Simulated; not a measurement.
# Filling a jellium sphere with rs = 2.07 bohr: electrons 37 to 42

Aim: add electrons one at a time to a jellium sphere with rs = 2.07 bohr, try the lowest free levels for each, keep the configuration of least energy, and see where shells close. The background charge grows with the count, so each cluster is neutral; its cation and anion are computed too.

The numbers are computed with a radial solver (version 2): non-relativistic spin-polarised Kohn-Sham, PBEsol, spherically averaged shells.

## Step 1: The model

```
well                     : a jellium sphere with rs = 2.07 bohr
functional               : PBEsol
levels                   : named by radial order: 1s, 1p, 1d, 2s, 1f and so on
units                    : hartree and bohr; summary energies in eV
configuration carried in : 1s2 1p6 1d10 2s2 1f14 2p(up 2, down 0) (N = 36, energy -0.435540)
```

The runs follow, count by count.

## Step 2: Electron number 37

Candidate: add 2p up. The run's settings:

```ini
kind = jellium
xc = PBESOL
rs = 2.07  # bohr
electrons = 37
background = 37  # e
configuration = 1s2 1p6 1d10 2s2 1f14 2p(up 3, down 0)
```

Command:

```bash
> python run_model.py task.json out
```

task.json names the series; the program runs every candidate in turn, and a move starts from the lowest state found so far. In the records, mag is the spin moment and err the last SCF error.

Results of the run (chosen fields of its result record, rounded):

```text
{
  "status": "converged",
  "energy_total [hartree]": -0.469384119,
  "energy_kinetic [hartree]": 7.811691,
  "energy_external [hartree]": -231.2676,
  "energy_hartree [hartree]": 112.5621,
  "energy_xc [hartree]": -8.658833,
  "energy_background [hartree]": 119.0832,
  "orbitals [level, occupation, hartree, mean radius in bohr]": [
    ["1s up", 1, -0.479438, 3.83338],
    ["1p up", 3, -0.391579, 4.76846],
    ["1d up", 5, -0.291082, 5.44903],
    ["2s up", 1, -0.266675, 4.77701],
    ["1f up", 7, -0.180601, 6.04215],
    ["2p up", 3, -0.148979, 5.70025],
    ["1s down", 1, -0.463755, 4.00534],
    ["1p down", 3, -0.383145, 4.8477],
    ["1d down", 5, -0.285768, 5.44829],
    ["2s down", 1, -0.249766, 4.61757],
    ["1f down", 7, -0.175165, 5.99881]
  ],
  "r2_mean [bohr^2]": 32.68777,
  "mag [bohr magneton]": 3,
  "err": 7e-10,
  "spill_out [electrons]": 6.835984
}
```

Candidate: add 2p down. Changed: configuration = 1s2 1p6 1d10 2s2 1f14 2p(up 2, down 1).

Result:

```text
{
  "status": "converged",
  "energy_total [hartree]": -0.456504666,
  "energy_kinetic [hartree]": 7.80371,
  "energy_external [hartree]": -231.237,
  "energy_hartree [hartree]": 112.5343,
  "energy_xc [hartree]": -8.640642,
  "energy_background [hartree]": 119.0832,
  "orbitals [level, occupation, hartree, mean radius in bohr]": [
    ["1s up", 1, -0.47543, 3.88212],
    ["1p up", 3, -0.389707, 4.79233],
    ["1d up", 5, -0.29015, 5.44819],
    ["2s up", 1, -0.262631, 4.72714],
    ["1f up", 7, -0.179602, 6.0279],
    ["2p up", 2, -0.143868, 5.72007],
    ["1s down", 1, -0.470235, 3.939],
    ["1p down", 3, -0.386919, 4.81848],
    ["1d down", 5, -0.288392, 5.44784],
    ["2s down", 1, -0.257052, 4.6745],
    ["1f down", 7, -0.177799, 6.01352],
    ["2p down", 1, -0.137458, 5.75017]
  ],
  "r2_mean [bohr^2]": 32.71502,
  "mag [bohr magneton]": 1,
  "err": 7.2e-10,
  "spill_out [electrons]": 6.851253
}
```

Candidate: add 1g up. Changed: configuration = 1s2 1p6 1d10 2s2 1f14 2p(up 2, down 0) 1g(up 1, down 0).

Result:

```text
{
  "status": "converged",
  "energy_total [hartree]": -0.382939082,
  "energy_kinetic [hartree]": 7.916343,
  "energy_external [hartree]": -231.2718,
  "energy_hartree [hartree]": 112.5574,
  "energy_xc [hartree]": -8.667983,
  "energy_background [hartree]": 119.0832,
  "orbitals [level, occupation, hartree, mean radius in bohr]": [
    ["1s up", 1, -0.483395, 3.76764],
    ["1p up", 3, -0.392619, 4.73888],
    ["1d up", 5, -0.290915, 5.43352],
    ["2s up", 1, -0.270655, 4.76839],
    ["1f up", 7, -0.179825, 6.03283],
    ["2p up", 2, -0.150613, 5.6706],
    ["1g up", 1, -0.0628092, 6.71306],
    ["1s down", 1, -0.471322, 3.86699],
    ["1p down", 3, -0.384987, 4.77647],
    ["1d down", 5, -0.284743, 5.4163],
    ["2s down", 1, -0.257158, 4.65198],
    ["1f down", 7, -0.172882, 5.98989]
  ],
  "r2_mean [bohr^2]": 32.67349,
  "mag [bohr magneton]": 3,
  "err": 1.5e-09,
  "spill_out [electrons]": 6.750914
}
```

Candidate: move 2p up to 2p down: the same state as a run above.

The cation, at the same background. Changed: electrons = 36, configuration = 1s2 1p6 1d10 2s2 1f14 2p(up 2, down 0).

Result:

```text
{
  "status": "converged",
  "energy_total [hartree]": -0.262051859,
  "energy_kinetic [hartree]": 7.745328,
  "energy_external [hartree]": -226.6672,
  "energy_hartree [hartree]": 108.0631,
  "energy_xc [hartree]": -8.48654,
  "energy_background [hartree]": 119.0832,
  "orbitals [level, occupation, hartree, mean radius in bohr]": [
    ["1s up", 1, -0.605037, 3.77826],
    ["1p up", 3, -0.5147, 4.72681],
    ["1d up", 5, -0.412432, 5.39841],
    ["2s up", 1, -0.38985, 4.69936],
    ["1f up", 7, -0.299819, 5.96343],
    ["2p up", 2, -0.266542, 5.50299],
    ["1s down", 1, -0.593188, 3.90434],
    ["1p down", 3, -0.508441, 4.78666],
    ["1d down", 5, -0.408591, 5.40031],
    ["2s down", 1, -0.377735, 4.58231],
    ["1f down", 7, -0.295993, 5.93699]
  ],
  "r2_mean [bohr^2]": 31.66536,
  "mag [bohr magneton]": 2,
  "err": 1.1e-10,
  "spill_out [electrons]": 5.949143
}
```

The anion, at the same background. Changed: electrons = 38, configuration = 1s2 1p6 1d10 2s2 1f14 2p(up 3, down 1).

Result:

```text
{
  "status": "converged",
  "energy_total [hartree]": -0.544619485,
  "energy_kinetic [hartree]": 7.841256,
  "energy_external [hartree]": -235.5808,
  "energy_hartree [hartree]": 116.904,
  "energy_xc [hartree]": -8.792206,
  "energy_background [hartree]": 119.0832,
  "orbitals [level, occupation, hartree, mean radius in bohr]": [
    ["1s up", 1, -0.357622, 3.91969],
    ["1p up", 3, -0.273481, 4.82292],
    ["1d up", 5, -0.175189, 5.49142],
    ["2s up", 1, -0.146761, 4.81063],
    ["1f up", 7, -0.0664504, 6.1066],
    ["2p up", 3, -0.0335381, 5.9779],
    ["1s down", 1, -0.348418, 4.02283],
    ["1p down", 3, -0.268479, 4.86935],
    ["1d down", 5, -0.171976, 5.48868],
    ["2s down", 1, -0.136483, 4.71459],
    ["1f down", 7, -0.0630659, 6.07495],
    ["2p down", 1, -0.022016, 6.05795]
  ],
  "r2_mean [bohr^2]": 33.93594,
  "mag [bohr magneton]": 2,
  "err": 5.8e-10,
  "spill_out [electrons]": 7.813121
}
```

| candidate | configuration | above the lowest (eV) |
| --- | --- | --- |
| add 2p up | 1s2 1p6 1d10 2s2 1f14 2p(up 3, down 0) | lowest |
| add 2p down | 1s2 1p6 1d10 2s2 1f14 2p(up 2, down 1) | 0.350 |
| add 1g up | 1s2 1p6 1d10 2s2 1f14 2p(up 2, down 0) 1g(up 1, down 0) | 2.35 |
| move 2p up to 2p down | 1s2 1p6 1d10 2s2 1f14 2p(up 2, down 1) | 0.350 |

The series goes on from 1s2 1p6 1d10 2s2 1f14 2p(up 3, down 0).

## Step 3: N = 38

Candidate: add 2p down. The run's settings:

```ini
kind = jellium
xc = PBESOL
rs = 2.07  # bohr
electrons = 38
background = 38  # e
configuration = 1s2 1p6 1d10 2s2 1f14 2p(up 3, down 1)
```

Results of the run (chosen fields of its result record, rounded):

```text
{
  "status": "converged",
  "energy_total [hartree]": -0.488015909,
  "energy_kinetic [hartree]": 7.981683,
  "energy_external [hartree]": -241.7886,
  "energy_hartree [hartree]": 117.696,
  "energy_xc [hartree]": -8.872583,
  "energy_background [hartree]": 124.4955,
  "orbitals [level, occupation, hartree, mean radius in bohr]": [
    ["1s up", 1, -0.4769, 3.95823],
    ["1p up", 3, -0.394359, 4.84594],
    ["1d up", 5, -0.296965, 5.49189],
    ["2s up", 1, -0.266461, 4.75101],
    ["1f up", 7, -0.188136, 6.06047],
    ["2p up", 3, -0.150128, 5.72063],
    ["1s down", 1, -0.467304, 4.06755],
    ["1p down", 3, -0.389103, 4.89458],
    ["1d down", 5, -0.293577, 5.49152],
    ["2s down", 1, -0.255463, 4.6532],
    ["1f down", 7, -0.184687, 6.03406],
    ["2p down", 1, -0.13786, 5.77971]
  ],
  "r2_mean [bohr^2]": 33.2858,
  "mag [bohr magneton]": 2,
  "err": 6e-10,
  "spill_out [electrons]": 7.076584
}
```

Candidate: add 1g up. Changed: configuration = 1s2 1p6 1d10 2s2 1f14 2p(up 3, down 0) 1g(up 1, down 0).

Result:

```text
{
  "status": "converged",
  "energy_total [hartree]": -0.42369372,
  "energy_kinetic [hartree]": 8.096814,
  "energy_external [hartree]": -241.8494,
  "energy_hartree [hartree]": 117.74,
  "energy_xc [hartree]": -8.906566,
  "energy_background [hartree]": 124.4955,
  "orbitals [level, occupation, hartree, mean radius in bohr]": [
    ["1s up", 1, -0.483828, 3.84564],
    ["1p up", 3, -0.396559, 4.79314],
    ["1d up", 5, -0.297099, 5.47668],
    ["2s up", 1, -0.273717, 4.79067],
    ["1f up", 7, -0.187713, 6.06433],
    ["2p up", 3, -0.156106, 5.67414],
    ["1g up", 1, -0.0717935, 6.71492],
    ["1s down", 1, -0.467224, 3.99912],
    ["1p down", 3, -0.38638, 4.85506],
    ["1d down", 5, -0.289302, 5.46166],
    ["2s down", 1, -0.254861, 4.62973],
    ["1f down", 7, -0.179236, 6.0119]
  ],
  "r2_mean [bohr^2]": 33.2238,
  "mag [bohr magneton]": 4,
  "err": 7.5e-11,
  "spill_out [electrons]": 6.962347
}
```

Candidate: add 1g down. Changed: configuration = 1s2 1p6 1d10 2s2 1f14 2p(up 3, down 0) 1g(up 0, down 1).

Result:

```text
{
  "status": "converged",
  "energy_total [hartree]": -0.41686682,
  "energy_kinetic [hartree]": 8.098658,
  "energy_external [hartree]": -241.8521,
  "energy_hartree [hartree]": 117.7418,
  "energy_xc [hartree]": -8.900711,
  "energy_background [hartree]": 124.4955,
  "orbitals [level, occupation, hartree, mean radius in bohr]": [
    ["1s up", 1, -0.48326, 3.82233],
    ["1p up", 3, -0.394937, 4.77152],
    ["1d up", 5, -0.294589, 5.46022],
    ["2s up", 1, -0.271669, 4.79311],
    ["1f up", 7, -0.184561, 6.05389],
    ["2p up", 3, -0.15403, 5.67795],
    ["1s down", 1, -0.468041, 4.02319],
    ["1p down", 3, -0.388157, 4.87583],
    ["1d down", 5, -0.291901, 5.4792],
    ["2s down", 1, -0.256927, 4.63295],
    ["1f down", 7, -0.18253, 6.02623],
    ["1g down", 1, -0.0651168, 6.66451]
  ],
  "r2_mean [bohr^2]": 33.22174,
  "mag [bohr magneton]": 2,
  "err": 6.1e-10,
  "spill_out [electrons]": 6.955726
}
```

Candidate: move 2p up to 2p down. Changed: configuration = 1s2 1p6 1d10 2s2 1f14 2p(up 2, down 2).

Result:

```text
{
  "status": "converged",
  "energy_total [hartree]": -0.481894688,
  "energy_kinetic [hartree]": 7.978106,
  "energy_external [hartree]": -241.775,
  "energy_hartree [hartree]": 117.6836,
  "energy_xc [hartree]": -8.864108,
  "energy_background [hartree]": 124.4955,
  "orbitals [level, occupation, hartree, mean radius in bohr]": [
    ["1s up", 1, -0.472626, 4.00912],
    ["1p up", 3, -0.39214, 4.86915],
    ["1d up", 5, -0.295637, 5.49144],
    ["2s up", 1, -0.261682, 4.70334],
    ["1f up", 7, -0.186766, 6.04737],
    ["2p up", 2, -0.144598, 5.74516],
    ["1s down", 1, -0.472626, 4.00912],
    ["1p down", 3, -0.39214, 4.86915],
    ["1d down", 5, -0.295637, 5.49144],
    ["2s down", 1, -0.261682, 4.70334],
    ["1f down", 7, -0.186766, 6.04737],
    ["2p down", 2, -0.144598, 5.74516]
  ],
  "r2_mean [bohr^2]": 33.29738,
  "mag [bohr magneton]": 0,
  "err": 1.1e-09,
  "spill_out [electrons]": 7.083433
}
```

The cation, at the same background. Changed: electrons = 37, configuration = 1s2 1p6 1d10 2s2 1f14 2p(up 3, down 0).

Result:

```text
{
  "status": "converged",
  "energy_total [hartree]": -0.293888781,
  "energy_kinetic [hartree]": 7.92998,
  "energy_external [hartree]": -237.1481,
  "energy_hartree [hartree]": 113.1515,
  "energy_xc [hartree]": -8.722739,
  "energy_background [hartree]": 124.4955,
  "orbitals [level, occupation, hartree, mean radius in bohr]": [
    ["1s up", 1, -0.604661, 3.85923],
    ["1p up", 3, -0.517946, 4.78302],
    ["1d up", 5, -0.418027, 5.44387],
    ["2s up", 1, -0.392136, 4.72341],
    ["1f up", 7, -0.307256, 5.99931],
    ["2p up", 3, -0.271584, 5.51674],
    ["1s down", 1, -0.588408, 4.03996],
    ["1p down", 3, -0.509168, 4.8656],
    ["1d down", 5, -0.412498, 5.44657],
    ["2s down", 1, -0.374266, 4.56029],
    ["1f down", 7, -0.301765, 5.96251]
  ],
  "r2_mean [bohr^2]": 32.23637,
  "mag [bohr magneton]": 3,
  "err": 1.4e-09,
  "spill_out [electrons]": 6.167093
}
```

The anion, at the same background. Changed: electrons = 39, configuration = 1s2 1p6 1d10 2s2 1f14 2p(up 3, down 2).

Result:

```text
{
  "status": "converged",
  "energy_total [hartree]": -0.571431047,
  "energy_kinetic [hartree]": 8.010347,
  "energy_external [hartree]": -246.187,
  "energy_hartree [hartree]": 122.1221,
  "energy_xc [hartree]": -9.012378,
  "energy_background [hartree]": 124.4955,
  "orbitals [level, occupation, hartree, mean radius in bohr]": [
    ["1s up", 1, -0.356635, 4.03943],
    ["1p up", 3, -0.277324, 4.89635],
    ["1d up", 5, -0.181896, 5.53164],
    ["2s up", 1, -0.147545, 4.78636],
    ["1f up", 7, -0.07466, 6.11914],
    ["2p up", 3, -0.0356099, 5.98744],
    ["1s down", 1, -0.352344, 4.08926],
    ["1p down", 3, -0.274949, 4.91815],
    ["1d down", 5, -0.180342, 5.53063],
    ["2s down", 1, -0.142475, 4.74191],
    ["1f down", 7, -0.0730426, 6.10485],
    ["2p down", 2, -0.0300816, 6.02573]
  ],
  "r2_mean [bohr^2]": 34.51782,
  "mag [bohr magneton]": 1,
  "err": 3.4e-10,
  "spill_out [electrons]": 8.04858
}
```

| candidate | configuration | above the lowest (eV) |
| --- | --- | --- |
| add 2p down | 1s2 1p6 1d10 2s2 1f14 2p(up 3, down 1) | lowest |
| add 1g up | 1s2 1p6 1d10 2s2 1f14 2p(up 3, down 0) 1g(up 1, down 0) | 1.75 |
| add 1g down | 1s2 1p6 1d10 2s2 1f14 2p(up 3, down 0) 1g(up 0, down 1) | 1.94 |
| move 2p up to 2p down | 1s2 1p6 1d10 2s2 1f14 2p(up 2, down 2) | 0.167 |

Lowest: 1s2 1p6 1d10 2s2 1f14 2p(up 3, down 1).

## Step 4: 39 electrons

Candidate: add 2p down. The run's settings:

```ini
kind = jellium
xc = PBESOL
rs = 2.07  # bohr
electrons = 39
background = 39  # e
configuration = 1s2 1p6 1d10 2s2 1f14 2p(up 3, down 2)
```

Results of the run (chosen fields of its result record, rounded):

```text
{
  "status": "converged",
  "energy_total [hartree]": -0.511100053,
  "energy_kinetic [hartree]": 8.15232,
  "energy_external [hartree]": -252.5119,
  "energy_hartree [hartree]": 122.9378,
  "energy_xc [hartree]": -9.092871,
  "energy_background [hartree]": 130.0036,
  "orbitals [level, occupation, hartree, mean radius in bohr]": [
    ["1s up", 1, -0.474433, 4.08385],
    ["1p up", 3, -0.396826, 4.9221],
    ["1d up", 5, -0.302375, 5.53532],
    ["2s up", 1, -0.265551, 4.72821],
    ["1f up", 7, -0.195198, 6.08106],
    ["2p up", 3, -0.150889, 5.7457],
    ["1s down", 1, -0.470007, 4.13605],
    ["1p down", 3, -0.394354, 4.94466],
    ["1d down", 5, -0.300747, 5.53525],
    ["2s down", 1, -0.260163, 4.68321],
    ["1f down", 7, -0.193551, 6.06893],
    ["2p down", 2, -0.145039, 5.77437]
  ],
  "r2_mean [bohr^2]": 33.86431,
  "mag [bohr magneton]": 1,
  "err": 1.6e-09,
  "spill_out [electrons]": 7.311436
}
```

Candidate: add 1g up. Changed: configuration = 1s2 1p6 1d10 2s2 1f14 2p(up 3, down 1) 1g(up 1, down 0).

Result:

```text
{
  "status": "converged",
  "energy_total [hartree]": -0.446961334,
  "energy_kinetic [hartree]": 8.265685,
  "energy_external [hartree]": -252.5815,
  "energy_hartree [hartree]": 122.9868,
  "energy_xc [hartree]": -9.121479,
  "energy_background [hartree]": 130.0036,
  "orbitals [level, occupation, hartree, mean radius in bohr]": [
    ["1s up", 1, -0.48061, 3.97292],
    ["1p up", 3, -0.398696, 4.87169],
    ["1d up", 5, -0.302331, 5.52027],
    ["2s up", 1, -0.272821, 4.76435],
    ["1f up", 7, -0.194605, 6.08434],
    ["2p up", 3, -0.156636, 5.69809],
    ["1g up", 1, -0.0793417, 6.70513],
    ["1s down", 1, -0.470074, 4.06147],
    ["1p down", 3, -0.391649, 4.90252],
    ["1d down", 5, -0.296435, 5.50597],
    ["2s down", 1, -0.259954, 4.66707],
    ["1f down", 7, -0.188114, 6.049],
    ["2p down", 1, -0.14228, 5.75547]
  ],
  "r2_mean [bohr^2]": 33.79774,
  "mag [bohr magneton]": 3,
  "err": 1.2e-09,
  "spill_out [electrons]": 7.190885
}
```

Candidate: add 1g down. Changed: configuration = 1s2 1p6 1d10 2s2 1f14 2p(up 3, down 1) 1g(up 0, down 1).

Result:

```text
{
  "status": "converged",
  "energy_total [hartree]": -0.442667537,
  "energy_kinetic [hartree]": 8.266795,
  "energy_external [hartree]": -252.5826,
  "energy_hartree [hartree]": 122.9874,
  "energy_xc [hartree]": -9.117762,
  "energy_background [hartree]": 130.0036,
  "orbitals [level, occupation, hartree, mean radius in bohr]": [
    ["1s up", 1, -0.479886, 3.94893],
    ["1p up", 3, -0.396983, 4.85129],
    ["1d up", 5, -0.299816, 5.50509],
    ["2s up", 1, -0.270903, 4.76758],
    ["1f up", 7, -0.191508, 6.07469],
    ["2p up", 3, -0.154629, 5.70066],
    ["1s down", 1, -0.470992, 4.08547],
    ["1p down", 3, -0.393483, 4.9222],
    ["1d down", 5, -0.299027, 5.52171],
    ["2s down", 1, -0.261915, 4.66764],
    ["1f down", 7, -0.191313, 6.06084],
    ["2p down", 1, -0.144585, 5.75889],
    ["1g down", 1, -0.0751425, 6.67387]
  ],
  "r2_mean [bohr^2]": 33.79695,
  "mag [bohr magneton]": 1,
  "err": 7e-10,
  "spill_out [electrons]": 7.186983
}
```

The cation, at the same background. Changed: electrons = 38, configuration = 1s2 1p6 1d10 2s2 1f14 2p(up 3, down 1).

Result:

```text
{
  "status": "converged",
  "energy_total [hartree]": -0.309793175,
  "energy_kinetic [hartree]": 8.102265,
  "energy_external [hartree]": -247.7888,
  "energy_hartree [hartree]": 118.31,
  "energy_xc [hartree]": -8.93682,
  "energy_background [hartree]": 130.0036,
  "orbitals [level, occupation, hartree, mean radius in bohr]": [
    ["1s up", 1, -0.600424, 3.98996],
    ["1p up", 3, -0.519171, 4.86342],
    ["1d up", 5, -0.422455, 5.4899],
    ["2s up", 1, -0.3901, 4.69788],
    ["1f up", 7, -0.313486, 6.02407],
    ["2p up", 3, -0.271206, 5.54555],
    ["1s down", 1, -0.590565, 4.10377],
    ["1p down", 3, -0.513739, 4.91357],
    ["1d down", 5, -0.418946, 5.49137],
    ["2s down", 1, -0.378536, 4.59843],
    ["1f down", 7, -0.310001, 6.00131],
    ["2p down", 1, -0.258354, 5.59452]
  ],
  "r2_mean [bohr^2]": 32.82466,
  "mag [bohr magneton]": 2,
  "err": 3.7e-10,
  "spill_out [electrons]": 6.403831
}
```

The anion, at the same background. Changed: electrons = 40, configuration = 1s2 1p6 1d10 2s2 1f14 2p6.

Result:

```text
{
  "status": "converged",
  "energy_total [hartree]": -0.601701636,
  "energy_kinetic [hartree]": 8.179752,
  "energy_external [hartree]": -256.9952,
  "energy_hartree [hartree]": 127.4481,
  "energy_xc [hartree]": -9.237984,
  "energy_background [hartree]": 130.0036,
  "orbitals [level, occupation, hartree, mean radius in bohr]": [
    ["1s up", 1, -0.355567, 4.16005],
    ["1p up", 3, -0.280769, 4.96913],
    ["1d up", 5, -0.188084, 5.57293],
    ["2s up", 1, -0.1476, 4.76579],
    ["1f up", 7, -0.0823772, 6.13499],
    ["2p up", 3, -0.0372514, 6.00356],
    ["1s down", 1, -0.355567, 4.16005],
    ["1p down", 3, -0.280769, 4.96913],
    ["1d down", 5, -0.188084, 5.57293],
    ["2s down", 1, -0.1476, 4.76579],
    ["1f down", 7, -0.0823772, 6.13499],
    ["2p down", 3, -0.0372514, 6.00356]
  ],
  "r2_mean [bohr^2]": 35.07888,
  "mag [bohr magneton]": 0,
  "err": 6e-10,
  "spill_out [electrons]": 8.280024
}
```

| candidate | configuration | above the lowest (eV) |
| --- | --- | --- |
| add 2p down | 1s2 1p6 1d10 2s2 1f14 2p(up 3, down 2) | lowest |
| add 1g up | 1s2 1p6 1d10 2s2 1f14 2p(up 3, down 1) 1g(up 1, down 0) | 1.75 |
| add 1g down | 1s2 1p6 1d10 2s2 1f14 2p(up 3, down 1) 1g(up 0, down 1) | 1.86 |

The series goes on from 1s2 1p6 1d10 2s2 1f14 2p(up 3, down 2).

(Continued in part 2 of 2.)
